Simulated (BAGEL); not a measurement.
**A workflow on C3H2F4 (2,3,3,3-tetrafluoropropene)**

We compute the energy (HF/6-31G*), then a single-point energy (NEVPT2(2,2)/6-31G*) of C3H2F4 (2,3,3,3-tetrafluoropropene). 

The calculation is run with BAGEL 1.2.2.

1 further run of the same task is left out (set aside as unsound or not needed).

**1. Starting point**

The species is C3H2F4 (9 atoms), meant as a singlet with charge 0. SMILES: `C=C(F)C(F)(F)F`. The C4–F5 distance was set to 3.739 Å, away from the relaxed value. At this shape a bond of the SMILES string is far longer than usual.

Bond lengths: C1–C2 1.315 Å, C2–F3 1.331 Å, C2–C4 1.505 Å, C4–F6 1.332 Å, C4–F7 1.335 Å, C1–H8 1.082 Å, C1–H9 1.079 Å. Angles: C1–C2–F3 123.0°, C1–C2–C4 125.9°, F3–C2–C4 111.1°, C2–C4–F6 111.2°, C2–C4–F7 110.9°, F6–C4–F7 108.1°, C2–C1–H8 120.5°, C2–C1–H9 119.9°, H8–C1–H9 119.6°.

**2. The energy at HF/6-31G(d) (density fitting with svp-jkfit, spherical functions) (run 1)**

Input file job.json:

```json
{ "bagel" : [

{
  "title" : "molecule",
  "basis" : "6-31gs.json",
  "df_basis" : "svp-jkfit",
  "angstrom" : true,
  "geometry" : [
    { "atom" : "C", "xyz" : [       2.244410,      -1.495697,       2.097795 ] },
    { "atom" : "C", "xyz" : [       2.068410,      -1.079197,       0.862495 ] },
    { "atom" : "F", "xyz" : [       1.877310,      -1.906597,      -0.161805 ] },
    { "atom" : "C", "xyz" : [       2.052610,       0.355803,       0.408995 ] },
    { "atom" : "F", "xyz" : [      -1.218900,       1.216800,      -1.184200 ] },
    { "atom" : "F", "xyz" : [       2.246410,       1.186203,       1.431795 ] },
    { "atom" : "F", "xyz" : [       3.008710,       0.580503,      -0.495605 ] },
    { "atom" : "H", "xyz" : [       2.239210,      -2.552897,       2.326195 ] },
    { "atom" : "H", "xyz" : [       2.395310,      -0.779197,       2.890995 ] }
  ]
},

{ "title" : "hf" },

{ "title" : "print", "file" : "orbitals.molden", "orbitals" : true }

]}
```

The basis set 6-31G* is read from a file made from the Basis Set Exchange's data (not shown).

Command:

```sh
BAGEL_NUM_THREADS=1 BAGEL job.json > job.out
```

The program printed:

```text
* using 1 threads per process

  ===============================================================
  ===============================================================

  *** Geometry ***

  { "atom" : "C", "xyz" : [      4.241320,     -2.826458,      3.964258 ] },
  { "atom" : "C", "xyz" : [      3.908728,     -2.039387,      1.629879 ] },
  { "atom" : "F", "xyz" : [      3.547602,     -3.602946,     -0.305767 ] },
  { "atom" : "C", "xyz" : [      3.878871,      0.672370,      0.772889 ] },
  { "atom" : "F", "xyz" : [     -2.303387,      2.299419,     -2.237814 ] },
  { "atom" : "F", "xyz" : [      4.245100,      2.241599,      2.705700 ] },
  { "atom" : "F", "xyz" : [      5.685638,      1.096992,     -0.936558 ] },
  { "atom" : "H", "xyz" : [      4.231494,     -4.824276,      4.395871 ] },
  { "atom" : "H", "xyz" : [      4.526480,     -1.472469,      5.463189 ] },

  Number of auxiliary basis functions:      569

  Since a DF basis is specified, we compute 2- and 3-index integrals:
    o Being stored without compression. Storage requirement is 0.047 GB

  Number of basis functions:      102
  Number of electrons      :       56

    * METHOD: MOLECULE                             0.41

  *** RHF ***

  === Nuclear Repulsion ===
   284.5362410539

      * DIIS with orbital gradients will be used.

  === RHF iteration (6-31gs.json) ===
      0       -511.60493386          0.02539682           0.15
      1       -506.59849005          0.04944419           0.14
      2       -511.93690817          0.01252173           0.14
      3       -512.08575529          0.00515852           0.13
      4       -512.11320050          0.00134421           0.14
      5       -512.12704157          0.00128923           0.14
      6       -512.13276639          0.00162116           0.14
      7       -512.13466454          0.00140164           0.14
      8       -512.13678792          0.00074334           0.14
      9       -512.13763274          0.00020884           0.14
     10       -512.13769551          0.00004588           0.13
     11       -512.13770016          0.00002898           0.14
     12       -512.13770240          0.00001795           0.14
     13       -512.13770299          0.00001410           0.14
     14       -512.13770355          0.00000724           0.14
     15       -512.13770426          0.00000654           0.14
     16       -512.13770563          0.00000544           0.14
     17       -512.13770693          0.00000347           0.14
     18       -512.13770747          0.00000204           0.13
     19       -512.13770761          0.00000093           0.13
     20       -512.13770761          0.00000170           0.13
     21       -512.13770762          0.00000058           0.13
     22       -512.13770762          0.00000021           0.14
     23       -512.13770762          0.00000010           0.13
     24       -512.13770762          0.00000007           0.13
     25       -512.13770762          0.00000006           0.14
     26       -512.13770762          0.00000005           0.13
     27       -512.13770762          0.00000003           0.13
     28       -512.13770762          0.00000001           0.13
     29       -512.13770762          0.00000000           0.13
    * SCF iteration converged.

    * Permanent dipole moment:
           (   -3.644617,     1.791368,    -2.955934) a.u.

    * METHOD: HF                                   4.35

    * METHOD: PRINT                                0.03

  ===============================================================
```

Wall time 5.1 s (1 thread of Arm Neoverse V1, shared host); peak memory 0.17 GiB.

**3. The energy at NEVPT2(2,2)/6-31G(d) (density fitting with svp-jkfit, spherical functions) (run 2)**

Input file input.json:

```json
{ "bagel" : [

{
  "title" : "molecule",
  "basis" : "6-31gs.json",
  "df_basis" : "svp-jkfit",
  "angstrom" : true,
  "geometry" : [
    { "atom" : "C", "xyz" : [       2.244410,      -1.495697,       2.097795 ] },
    { "atom" : "C", "xyz" : [       2.068410,      -1.079197,       0.862495 ] },
    { "atom" : "F", "xyz" : [       1.877310,      -1.906597,      -0.161805 ] },
    { "atom" : "C", "xyz" : [       2.052610,       0.355803,       0.408995 ] },
    { "atom" : "F", "xyz" : [      -1.218900,       1.216800,      -1.184200 ] },
    { "atom" : "F", "xyz" : [       2.246410,       1.186203,       1.431795 ] },
    { "atom" : "F", "xyz" : [       3.008710,       0.580503,      -0.495605 ] },
    { "atom" : "H", "xyz" : [       2.239210,      -2.552897,       2.326195 ] },
    { "atom" : "H", "xyz" : [       2.395310,      -0.779197,       2.890995 ] }
  ]
},

{
  "title" : "hf"
},

{
  "title" : "nevpt2",
  "nstate" : 1,
  "nact" : 2,
  "nclosed" : 27,
  "active" : [28, 29],
  "maxiter" : 200,
  "natocc" : true,
  "ncore" : 7
},

{
  "title" : "print",
  "file" : "orbitals.molden",
  "orbitals" : true
}

]}
```

The basis set 6-31G* is read from a file made from the Basis Set Exchange's data (not shown).

Command:

```sh
BAGEL_NUM_THREADS=1 BAGEL input.json > input.out
```

The program printed:

```text
* using 1 threads per process

  ===============================================================
  ===============================================================

  *** Geometry ***

  { "atom" : "C", "xyz" : [      4.241320,     -2.826458,      3.964258 ] },
  { "atom" : "C", "xyz" : [      3.908728,     -2.039387,      1.629879 ] },
  { "atom" : "F", "xyz" : [      3.547602,     -3.602946,     -0.305767 ] },
  { "atom" : "C", "xyz" : [      3.878871,      0.672370,      0.772889 ] },
  { "atom" : "F", "xyz" : [     -2.303387,      2.299419,     -2.237814 ] },
  { "atom" : "F", "xyz" : [      4.245100,      2.241599,      2.705700 ] },
  { "atom" : "F", "xyz" : [      5.685638,      1.096992,     -0.936558 ] },
  { "atom" : "H", "xyz" : [      4.231494,     -4.824276,      4.395871 ] },
  { "atom" : "H", "xyz" : [      4.526480,     -1.472469,      5.463189 ] },

  Number of auxiliary basis functions:      569

  Since a DF basis is specified, we compute 2- and 3-index integrals:
    o Being stored without compression. Storage requirement is 0.047 GB

  Number of basis functions:      102
  Number of electrons      :       56

    * METHOD: MOLECULE                             0.39

  *** RHF ***

  === Nuclear Repulsion ===
   284.5362410539

      * DIIS with orbital gradients will be used.

  === RHF iteration (6-31gs.json) ===
      0       -511.60493386          0.02539682           0.13
      1       -506.59849005          0.04944419           0.13
      2       -511.93690817          0.01252173           0.13
      3       -512.08575529          0.00515852           0.14
      4       -512.11320050          0.00134421           0.13
      5       -512.12704157          0.00128923           0.13
      6       -512.13276639          0.00162116           0.13
      7       -512.13466454          0.00140164           0.12
      8       -512.13678792          0.00074334           0.12
      9       -512.13763274          0.00020884           0.12
     10       -512.13769551          0.00004588           0.12
     11       -512.13770016          0.00002898           0.12
     12       -512.13770240          0.00001795           0.12
     13       -512.13770299          0.00001410           0.12
     14       -512.13770355          0.00000724           0.13
     15       -512.13770426          0.00000654           0.12
     16       -512.13770563          0.00000544           0.12
     17       -512.13770693          0.00000347           0.12
     18       -512.13770747          0.00000204           0.12
     19       -512.13770761          0.00000093           0.12
     20       -512.13770761          0.00000170           0.13
     21       -512.13770762          0.00000058           0.12
     22       -512.13770762          0.00000021           0.13
     23       -512.13770762          0.00000010           0.12
     24       -512.13770762          0.00000007           0.12
     25       -512.13770762          0.00000006           0.12
     26       -512.13770762          0.00000005           0.12
     27       -512.13770762          0.00000003           0.13
     28       -512.13770762          0.00000001           0.12
     29       -512.13770762          0.00000000           0.12
    * SCF iteration converged.

    * Permanent dipole moment:
           (   -3.644617,     1.791368,    -2.955934) a.u.

    * METHOD: HF                                   4.00

    * freezing 7 orbitals
  ---------------------------
      CASSCF calculation
  ---------------------------

    ==== Active orbitals : =====
         Orbital 28
         Orbital 29
    ============================

    * nstate   :      1
    * nclosed  :     27
    * nact     :      2
    * nvirt    :     73
  === CASSCF iteration (6-31gs.json) ===

    * Using the second-order algorithm

      0  0      -512.27555133     2.17e-02      0.03

      1  0      -512.34884699     1.07e-03      0.86

      2  0      -512.34953244     1.31e-04      1.01

      3  0      -512.34899920     2.21e-03      0.82

      4  0      -512.34973339     4.88e-05      1.26

      5  0      -512.34972757     4.39e-04      1.09

      6  0      -512.34975842     2.90e-05      1.19

      7  0      -512.34950179     1.38e-03      1.07

      8  0      -512.34977710     1.79e-05      1.16

      9  0      -512.34977831     2.54e-05      1.12

     10  0      -512.34977873     9.59e-06      1.17

     11  0      -512.34977893     7.17e-06      1.13

     12  0      -512.34977903     5.21e-06      1.15

     13  0      -512.34977909     3.81e-06      1.12

     14  0      -512.34977912     2.79e-06      1.19

     15  0      -512.34977914     2.04e-06      1.17

     16  0      -512.34977914     1.50e-06      1.20

     17  0      -512.34977915     1.10e-06      1.12

     18  0      -512.34977915     8.05e-07      1.11

     19  0      -512.34977915     5.90e-07      1.15

     20  0      -512.34977915     4.33e-07      1.14

     21  0      -512.34977915     3.17e-07      1.19

     22  0      -512.34977915     2.33e-07      1.15

     23  0      -512.34977915     1.71e-07      1.16

     24  0      -512.34977915     1.25e-07      1.14

     25  0      -512.34977915     9.18e-08      1.16

     26  0      -512.34977915     6.73e-08      1.11

     27  0      -512.34977915     4.94e-08      1.13

     28  0      -512.34977915     3.62e-08      1.16

     29  0      -512.34977915     2.66e-08      1.14

     30  0      -512.34977915     1.95e-08      1.14

     31  0      -512.34977915     1.43e-08      1.13

     32  0      -512.34977915     9.92e-09      0.79

    * Second-order optimization converged. *

     guess   0:   closed 1.                   open ..

  === FCI iteration ===

      0  0      -512.03841454     1.69e-01      0.00
      1  0      -512.31371187     6.39e-02      0.00
      2  0 *    -512.34977915     5.71e-16      0.00

     * ci vector, state   0, <S^2> = 0.0000
       2.     0.7080992920
       .2    -0.7061128753

  === DF-NEVPT2 calculation ===

    * 3-index integral transformation done
    * assembly done

      NEVPT2 correlation energy:   -0.9807974934      0.48

          (+0)     -0.8721774736
          (+0)'    -0.0125027339
          (+1)     -0.0324339398
          (+1)'    -0.0000000000
          (+2)     -0.0000001097
          (-1)     -0.0636775222
          (-1)'     0.0000000000
          (-2)     -0.0000057142

      NEVPT2 total energy:       -513.3305766480

    * METHOD: NEVPT2                              36.70

    * METHOD: PRINT                                0.03

  ===============================================================
```

Run time: 41 s. Hardware: 1 thread of Arm Neoverse V1, shared host; peak memory 0.17 GiB.

**4. What came out**

| quantity | value |
| --- | --- |
| run 1, HF/6-31G*: total energy | -512.13771 Eh |
| run 1, HF/6-31G*: dipole moment | 12.77 D |
| run 1, HF/6-31G*: HOMO energy | -8.16 eV |
| run 1, HF/6-31G*: LUMO energy | -3.70 eV |
| run 1, HF/6-31G*: HOMO–LUMO gap | 4.47 eV |
| run 2, NEVPT2(2,2)/6-31G*: total energy | -513.33058 Eh |

In words: One bond (run 1, HF/6-31G*) is far stretched, which a spin-restricted single reference describes badly; a broken-symmetry solution may lie lower.
